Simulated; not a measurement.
# Na2MgInC6N6: what a guessed cell relaxes into

Where does this trial cell of Na2MgInC6N6 go when cell and atoms are let free?

Computed with an electronic-structure code (DFT PBE, scalar-relativistic, plane waves, PAW, unless a step's input says otherwise).

## 1. Starting point

Symmetry: Fm-3m, No. 225, cubic system. Conventional cell: a = 10.492 Å, b = 10.492 Å, c = 10.492 Å, α = 90.00°, β = 90.00°, γ = 90.00°. Na (site symmetry -43m) has 12 N at 3.75 Å and 12 C at 3.76 Å in its first shell of neighbours. Mg (site symmetry m-3m) is surrounded by 6 N at 2.08 Å. In (site symmetry m-3m) is surrounded by 6 C at 2.00 Å. C (site symmetry 4mm) has 1 N at 1.17 Å and 1 In at 2.00 Å in its first shell of neighbours. 

Coordinates:

```
Na Mg In C N
1.0
     0.00000    5.24600    5.24600
     5.24600    0.00000    5.24600
     5.24600    5.24600    0.00000
Na Mg In C N
2 1 1 6 6
Cartesian
  2.6230 2.6230 2.6230
  7.8690 7.8690 7.8690
  5.2460 5.2460 5.2460
  0.0000 0.0000 0.0000
  2.0010 5.2460 5.2460
  5.2460 2.0010 5.2460
  5.2460 5.2460 2.0010
  8.4910 5.2460 5.2460
  5.2460 8.4910 5.2460
  5.2460 5.2460 8.4910
  3.1710 5.2460 5.2460
  5.2460 3.1710 5.2460
  5.2460 5.2460 3.1710
  7.3210 5.2460 5.2460
  5.2460 7.3210 5.2460
  5.2460 5.2460 7.3210
```

Recipe of the guess: cyanide-bridged rock-salt net of two metals, 2 guest cations a cell (Fm-3m, No. 225). Lengths come from tabulated atomic sizes and are only a guess.

## 2. Probe: one point on a coarse mesh

input.yaml reads:

```yaml
crystal:
  lattice:
    - [0.0, 5.246, 5.246]
    - [5.246, 0.0, 5.246]
    - [5.246, 5.246, 0.0]
  atoms:
    - { symbol: Na, position: [0.25, 0.25, 0.25] }
    - { symbol: Na, position: [0.75, 0.75, 0.75] }
    - { symbol: Mg, position: [0.5, 0.5, 0.5] }
    - { symbol: In, position: [0.0, 0.0, 0.0] }
    - { symbol: C, position: [0.80928326, 0.19071674, 0.19071674] }
    - { symbol: C, position: [0.19071674, 0.80928326, 0.19071674] }
    - { symbol: C, position: [0.19071674, 0.19071674, 0.80928326] }
    - { symbol: C, position: [0.19071674, 0.80928326, 0.80928326] }
    - { symbol: C, position: [0.80928326, 0.19071674, 0.80928326] }
    - { symbol: C, position: [0.80928326, 0.80928326, 0.19071674] }
    - { symbol: "N", position: [0.69776973, 0.30223027, 0.30223027] }
    - { symbol: "N", position: [0.30223027, 0.69776973, 0.30223027] }
    - { symbol: "N", position: [0.30223027, 0.30223027, 0.69776973] }
    - { symbol: "N", position: [0.30223027, 0.69776973, 0.69776973] }
    - { symbol: "N", position: [0.69776973, 0.30223027, 0.69776973] }
    - { symbol: "N", position: [0.69776973, 0.69776973, 0.30223027] }
basis:
  ecutwfc: 420
kpoints:
  mp_grid: { grid: [4, 4, 4] }
hamiltonian:
  xc: pbe
scf:
  occupations: { method: gaussian, width: 0.1 }
  lower_state_search: "off"
output:
  forces: true
  stress: true
  eigenvalues: true
```

On the command line:

```
dft run input.yaml --threads 1 --pin off --max-ram 2560MiB --backend cpu --events-out ev --progress --plain --runs-dir out
```

Log (excerpt; [...] marks lines left out):

```text
[...]
SCF converged after 8 iterations
Free energy (F): -14296.399935 eV
[...]
E sigma→0 (E₀):  -14296.386355 eV
Entropy (-TS):   -0.027160 eV (-1.698 meV/atom)
Fermi energy:    4.989502 eV
[...]
--- Forces (eV/Å), atoms counted from 1 ---
  atom   1  Na    -0.00000000    -0.00000000     0.00000000
  atom   2  Na     0.00000000    -0.00000000    -0.00000000
  atom   3  Mg     0.00000000    -0.00000000     0.00000000
  atom   4  In    -0.00000000     0.00000000    -0.00000000
  atom   5  C      5.46117598     0.00000000     0.00000000
  atom   6  C     -0.00000000     5.46117598     0.00000000
  atom   7  C      0.00000000    -0.00000000     5.46117598
  atom   8  C     -5.46117598    -0.00000000     0.00000000
[...]
--- Stress (GPa, compression-positive) ---
       14.680103       0.000000      -0.000000
        0.000000      14.680103      -0.000000
       -0.000000       0.000000      14.680103
  P = ⅓ Tr σ = 14.6801 GPa (146.801 kbar)
--- Band table (eV; the first three rows and the last of 8) ---
[...]
```

Run time: 21 s. Hardware: 1 thread of Arm Neoverse N1, shared host; peak memory 0.57 GiB.

Read-out: pressure 14.7 GPa, largest force 5.46 eV/Å, gap on this mesh none (metal). A guess like this is first relaxed loosely on the coarse mesh.

## 3. Spin check on a coarse mesh

input.yaml reads:

```yaml
crystal:
  lattice:
    - [0.0, 5.246, 5.246]
    - [5.246, 0.0, 5.246]
    - [5.246, 5.246, 0.0]
  atoms:
    - { symbol: Na, position: [0.25, 0.25, 0.25] }
    - { symbol: Na, position: [0.75, 0.75, 0.75] }
    - { symbol: Mg, position: [0.5, 0.5, 0.5] }
    - { symbol: In, position: [0.0, 0.0, 0.0] }
    - { symbol: C, position: [0.80928326, 0.19071674, 0.19071674], spin: 1.0 }
    - { symbol: C, position: [0.19071674, 0.80928326, 0.19071674], spin: 1.0 }
    - { symbol: C, position: [0.19071674, 0.19071674, 0.80928326], spin: 1.0 }
    - { symbol: C, position: [0.19071674, 0.80928326, 0.80928326], spin: 1.0 }
    - { symbol: C, position: [0.80928326, 0.19071674, 0.80928326], spin: 1.0 }
    - { symbol: C, position: [0.80928326, 0.80928326, 0.19071674], spin: 1.0 }
    - { symbol: "N", position: [0.69776973, 0.30223027, 0.30223027], spin: 1.0 }
    - { symbol: "N", position: [0.30223027, 0.69776973, 0.30223027], spin: 1.0 }
    - { symbol: "N", position: [0.30223027, 0.30223027, 0.69776973], spin: 1.0 }
    - { symbol: "N", position: [0.30223027, 0.69776973, 0.69776973], spin: 1.0 }
    - { symbol: "N", position: [0.69776973, 0.30223027, 0.69776973], spin: 1.0 }
    - { symbol: "N", position: [0.69776973, 0.69776973, 0.30223027], spin: 1.0 }
basis:
  ecutwfc: 420
kpoints:
  mp_grid: { grid: [4, 4, 4] }
hamiltonian:
  xc: pbe
scf:
  occupations: { method: gaussian, width: 0.1 }
  lower_state_search: "off"
output:
  forces: true
  stress: true
  eigenvalues: true
  populations: true
magnetization:
  spin_polarized: true
```

On the command line:

```
dft run input.yaml --threads 1 --pin off --max-ram 2560MiB --backend cpu --events-out ev --progress --plain --runs-dir out
```

Log:

```text
[... 61 lines left out ...]
SCF 1 converged in 18 iterations: F = -14296.399935 eV  dr2 = 1.36e-10
SCF converged after 18 iterations
Magnetization: 0.0000 μB (47.5000 up, 47.5000 down)
Absolute magnetization: 0.0000 μB (∫|ρ↑−ρ↓|, with the PAW one-centre terms)
Spin contamination: 0.0000 ħ² per cell (⟨S²⟩ above its minimum at these occupations)
Per-site moments (μB) at R_I (Å): [(4.937358768746767e-6, 1.5467684058957318), (4.937358768552246e-6, 1.5467684058957318), (-7.367331167600728e-9, 0.8559375029534999), (1.0301481487030846e-7, 0.8254125148830002), (-2.6716632625386164e-7, 0.4826249821635002), (-2.6716632625584306e-7, 0.4826249821635002), (-2.671663262495481e-7, 0.4826249821635002), (-2.67166326287657e-7, 0.4826249821635), (-2.671663262789294e-7, 0.4826249821635), (-2.6716632627821797e-7, 0.4826249821635), (5.977269673672747e-7, 0.4826249821635002), (5.97726967329007e-7, 0.4826249821635002), (5.977269674002351e-7, 0.4826249821635002), (5.97726967335299e-7, 0.4826249821635), (5.977269673917159e-7, 0.4826249821635), (5.977269673903831e-7, 0.4826249821635)]
Free energy (F): -14296.399935 eV
Harris-Foulkes:  -14296.399935 eV  (|F-HF|=4.55e-11)
Internal energy: -14296.372774 eV  (E = F + TS)
E sigma→0 (E₀):  -14296.386354 eV
Entropy (-TS):   -0.027161 eV (-1.698 meV/atom)
Fermi energy:    4.989508 eV
--- Per-component energies (eV) ---
  E_band       = -1238.344930
  E_kinetic    = 1874.510122
  E_local      = -9928.193251  (includes V_loc(G=0)·N_el)
  E_nonlocal   = 1158.395346
  E_hartree    = 3633.895521
  E_xc         = -961.620411
  E_vxc        = -1038.081264  (∫ρ·V_xc dr)
  E_paw        = -6338.517375  (= ΣΔE_a)
  E_vpaw       = -572.767242  (= ΣTr[D̂ρ^β])
  E_aug_tail   = 0.000660  (compensation charges beyond the density's cutoff)
  E_ewald      = -3734.843388
  E_smearing   = -0.027161  (= −TS)
  E_closure    = 0.000000  (closes the sum)
  Σ components = -14296.399935   (vs F -14296.399935, Δ=0.00e0)
--- Forces (eV/Å), atoms counted from 1 ---
  atom   1  Na     0.00000000    -0.00000000    -0.00000000
  atom   2  Na     0.00000000     0.00000000    -0.00000000
  atom   3  Mg     0.00000000    -0.00000000    -0.00000000
  atom   4  In    -0.00000000     0.00000000    -0.00000000
  atom   5  C      5.46121018     0.00000000     0.00000000
  atom   6  C     -0.00000000     5.46121018     0.00000000
  atom   7  C      0.00000000    -0.00000000     5.46121018
  atom   8  C     -5.46121018    -0.00000000     0.00000000
  atom   9  C      0.00000000    -5.46121018    -0.00000000
  atom  10  C     -0.00000000    -0.00000000    -5.46121018
  atom  11  N     -0.37190781    -0.00000000     0.00000000
  atom  12  N      0.00000000    -0.37190781     0.00000000
  atom  13  N     -0.00000000    -0.00000000    -0.37190781
  atom  14  N      0.37190781     0.00000000     0.00000000
  atom  15  N     -0.00000000     0.37190781    -0.00000000
  atom  16  N      0.00000000    -0.00000000     0.37190781
  max |Σ_I F_I| component: 1.78e-15 eV/Å
--- Stress (GPa, compression-positive) ---
       14.680006      -0.000000       0.000000
       -0.000000      14.680006      -0.000000
        0.000000      -0.000000      14.680006
  P = ⅓ Tr σ = 14.6800 GPa (146.800 kbar)
--- Band table (eV; the first three rows and the last of 16) ---
  k-point 0 ↑: bands = ["-70.9869", "-50.3001", "-50.3001", "-37.7480", "-37.7480", "-37.7480", "-22.2076", "-22.2076", "-22.2076", "-22.2074", "-22.2074", "-22.2074", "-15.5060", "-15.2574", "-15.2574", "-15.2574", "-15.1932", "-15.1932", "-11.7937", "-11.7937", "-10.9323", "-10.9323", "-10.9323", "-8.0725", "-5.0245", "-5.0245", "-5.0245", "-4.7255", "-2.9467", "-2.9467", "-2.3498", "-2.3498", "-2.3498", "-2.2709", "-2.2709", "-2.2709", "-1.3428", "-1.3428", "-1.3428", "-1.3334", "-1.3334", "-1.3334", "-0.7796", "-0.7796", "-0.7796", "1.4082", "1.4082", "4.1686", "4.9600", "4.9600", "4.9600", "5.6082", "6.2587", "6.2587", "6.2587", "7.1132", "7.1132", "7.1132", "8.6534", "8.6534", "8.6534", "8.8097", "8.8097", "8.8097", "9.3006", "9.3006", "10.0480", "10.0480", "10.0480", "11.2372"]
  k-point 1 ↑: bands = ["-70.9869", "-50.3001", "-50.3001", "-37.7480", "-37.7480", "-37.7480", "-22.2075", "-22.2075", "-22.2075", "-22.2074", "-22.2074", "-22.2074", "-15.4730", "-15.2940", "-15.2544", "-15.2544", "-15.1963", "-15.1963", "-11.7955", "-11.7955", "-10.9322", "-10.9322", "-10.9322", "-8.0030", "-5.5463", "-4.8890", "-4.8890", "-4.1009", "-3.4113", "-3.4113", "-2.7866", "-2.2530", "-2.2530", "-1.9711", "-1.9711", "-1.9511", "-1.4808", "-1.4808", "-1.4351", "-1.2601", "-1.2468", "-1.2468", "-0.8692", "-0.7844", "-0.7844", "1.3618", "1.3618", "4.5087", "5.0838", "5.2110", "5.2110", "5.7506", "6.0604", "6.3240", "6.3240", "6.9753", "6.9753", "7.2929", "8.1815", "8.3908", "8.3908", "8.5984", "8.5984", "8.6266", "8.9233", "8.9233", "9.2482", "10.8783", "10.8783", "11.1746"]
  k-point 2 ↑: bands = ["-70.9869", "-50.3001", "-50.3001", "-37.7480", "-37.7480", "-37.7480", "-22.2075", "-22.2075", "-22.2075", "-22.2075", "-22.2075", "-22.2075", "-15.4096", "-15.3608", "-15.2511", "-15.2511", "-15.1997", "-15.1997", "-11.7973", "-11.7973", "-10.9321", "-10.9320", "-10.9320", "-7.9255", "-5.8260", "-4.6886", "-4.6886", "-3.8061", "-3.8061", "-3.4548", "-3.3263", "-2.1121", "-2.1121", "-1.7863", "-1.7863", "-1.7203", "-1.7095", "-1.7095", "-1.6059", "-1.1300", "-1.1300", "-1.0792", "-1.0660", "-0.7865", "-0.7865", "1.3102", "1.3102", "5.2024", "5.2484", "5.4379", "5.6462", "5.6462", "5.9183", "6.0812", "6.0812", "7.0718", "7.0718", "7.5426", "7.9172", "7.9172", "8.1600", "8.2291", "8.3741", "8.5560", "8.5560", "8.7109", "8.7109", "11.3375", "12.1140", "12.1518"]
  k-point 7 ↓: bands = ["-70.9869", "-50.3001", "-50.3001", "-37.7480", "-37.7480", "-37.7480", "-22.2076", "-22.2076", "-22.2075", "-22.2075", "-22.2073", "-22.2073", "-15.4029", "-15.3299", "-15.2605", "-15.2605", "-15.2235", "-15.1968", "-11.8025", "-11.7962", "-10.9321", "-10.9321", "-10.9318", "-7.8974", "-5.5555", "-4.8993", "-4.8993", "-4.2858", "-3.6942", "-2.9592", "-2.9592", "-2.4627", "-2.2300", "-1.9807", "-1.9807", "-1.6359", "-1.5017", "-1.4580", "-1.4580", "-1.3863", "-1.1346", "-1.1346", "-1.0135", "-0.7659", "-0.7659", "1.2116", "1.3542", "5.2642", "5.2642", "5.7752", "5.7752", "6.0589", "6.4334", "6.4334", "6.4394", "6.7025", "6.8026", "6.8026", "6.9924", "7.3486", "7.5098", "8.2251", "8.2251", "8.7297", "8.7297", "9.2467", "9.5922", "10.9534", "11.0923", "11.0923"]
--- Löwdin populations: 16 sites ---
  site symbol       q [e]    m [muB]
     0     Na      8.3725     0.0000
     1     Na      8.3725     0.0000
     2     Mg      8.4610    -0.0000
     3     In     12.3096     0.0000
     4      C      4.1286    -0.0000
     5      C      4.1286    -0.0000
     6      C      4.1286    -0.0000
     7      C      4.1286    -0.0000
     8      C      4.1286    -0.0000
     9      C      4.1286    -0.0000
    10      N      5.3428     0.0000
    11      N      5.3428     0.0000
    12      N      5.3428     0.0000
    13      N      5.3428     0.0000
    14      N      5.3428     0.0000
    15      N      5.3428     0.0000
  spilling = 0.006909 (of n_electrons = 95.000000)
```

Wall time 89 s (1 thread of Arm Neoverse N1, shared host); peak memory 0.73 GiB.

By site:

```tsv
atom	Löwdin electrons
Na1	8.37
Na2	8.37
Mg3	8.46
In4	12.31
C5	4.13
C6	4.13
C7	4.13
C8	4.13
C9	4.13
C10	4.13
N11	5.34
N12	5.34
N13	5.34
N14	5.34
N15	5.34
N16	5.34
```

The Löwdin counts miss 0.66 of the 95 electrons, which the atomic orbitals do not span, so they are no charges.

The same cell is solved with trial moments on C and N. The largest site moment that stays is 0.00 μB and the cell's total 0.00 μB. The workflow keeps spin only above 0.25 μB on a site, so the next run goes without spin.

[end of part 1 of 4]
